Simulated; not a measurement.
# InGa2: a trial structure relaxed

Where does InGa2 go from the start given, AlB2 type (P6/mmm, No. 191)?

Program: an electronic-structure code. Level of theory: DFT PBE, scalar-relativistic, plane waves, PAW. These are calculated values, not measurements.

## Step 1: The starting structure

Symmetry: P6/mmm, No. 191, hexagonal system. Conventional cell: a = 3.905 Å, b = 3.905 Å, c = 4.216 Å, α = 90.00°, β = 90.00°, γ = 120.00°. Around In (site symmetry 6/mmm) lie 12 Ga at 3.09 Å. Around Ga (site symmetry -6m2) lie 3 Ga at 2.25 Å.

Structure file:

```
In Ga
1.0
     3.90468    0.00000    0.00000
    -1.95234    3.38155    0.00000
     0.00000    0.00000    4.21602
In Ga
1 2
Cartesian
  0.0000 0.0000 0.0000
  0.0000 2.2544 2.1080
  1.9523 1.1272 2.1080
```

## Step 2: A first look at the start

Input file input.yaml:

```yaml
crystal:
  lattice:
    - [3.904679712, 0.0, 0.0]
    - [-1.952339856, 3.3815518242, 0.0]
    - [0.0, 0.0, 4.2160163003]
  atoms:
    - { symbol: In, position: [0.0, 0.0, 0.0] }
    - { symbol: Ga, position: [0.3333333333, 0.6666666667, 0.5] }
    - { symbol: Ga, position: [0.6666666667, 0.3333333333, 0.5] }
basis:
  ecutwfc: 420
kpoints:
  mp_grid: { grid: [6, 6, 4] }
hamiltonian:
  xc: pbe
scf:
  occupations: { method: gaussian, width: 0.1 }
  lower_state_search: "off"
output:
  forces: true
  stress: true
  eigenvalues: true
```

The run is started by

```console
> dft run input.yaml --threads 1 --pin off --max-ram 2560MiB --backend cpu --events-out ev --progress --plain --runs-dir out
```

The log of the run, shortened:

```text
[...]
SCF converged after 6 iterations
Free energy (F): -13162.750221 eV
[...]
E sigma→0 (E₀):  -13162.746948 eV
Entropy (-TS):   -0.006546 eV (-2.182 meV/atom)
Fermi energy:    11.711144 eV
[...]
--- Forces (eV/Å), atoms counted from 1 ---
  atom   1  In    -0.00000000     0.00000000     0.00000000
  atom   2  Ga    -0.00000000    -0.00000000     0.00000000
  atom   3  Ga     0.00000000     0.00000000    -0.00000000
[...]
--- Stress (GPa, compression-positive) ---
       27.250930      -0.000000      -0.000000
        0.000000      27.250930       0.000000
       -0.000000       0.000000       7.686827
  P = ⅓ Tr σ = 20.7296 GPa (207.296 kbar)
--- Band table (eV; the first three rows and the last of 21) ---
  k-point 0: bands = ["-3.7769", "-3.5253", "-3.5253", "-3.4972", "-3.4972", "-3.2438", "-3.2438", "-3.1630", "-3.1630", "-3.0163", "-2.8221", "-2.8009", "-2.8009", "-2.6803", "-2.6803", "0.0789", "8.9539", "9.7971", "12.6238", "12.6238", "14.2534", "14.2534", "14.6220", "17.3559"]
[...]
```

It took 2.7 s on 1 thread of Arm Neoverse V1, shared host; peak memory 0.32 GiB.

Read-out: pressure 20.7 GPa, largest force 0.00 eV/Å, gap on this mesh none (metal). With stress or forces this large, a rough relaxation on a coarse mesh goes ahead of the careful one.

(Part 1 of 3 ends here.)
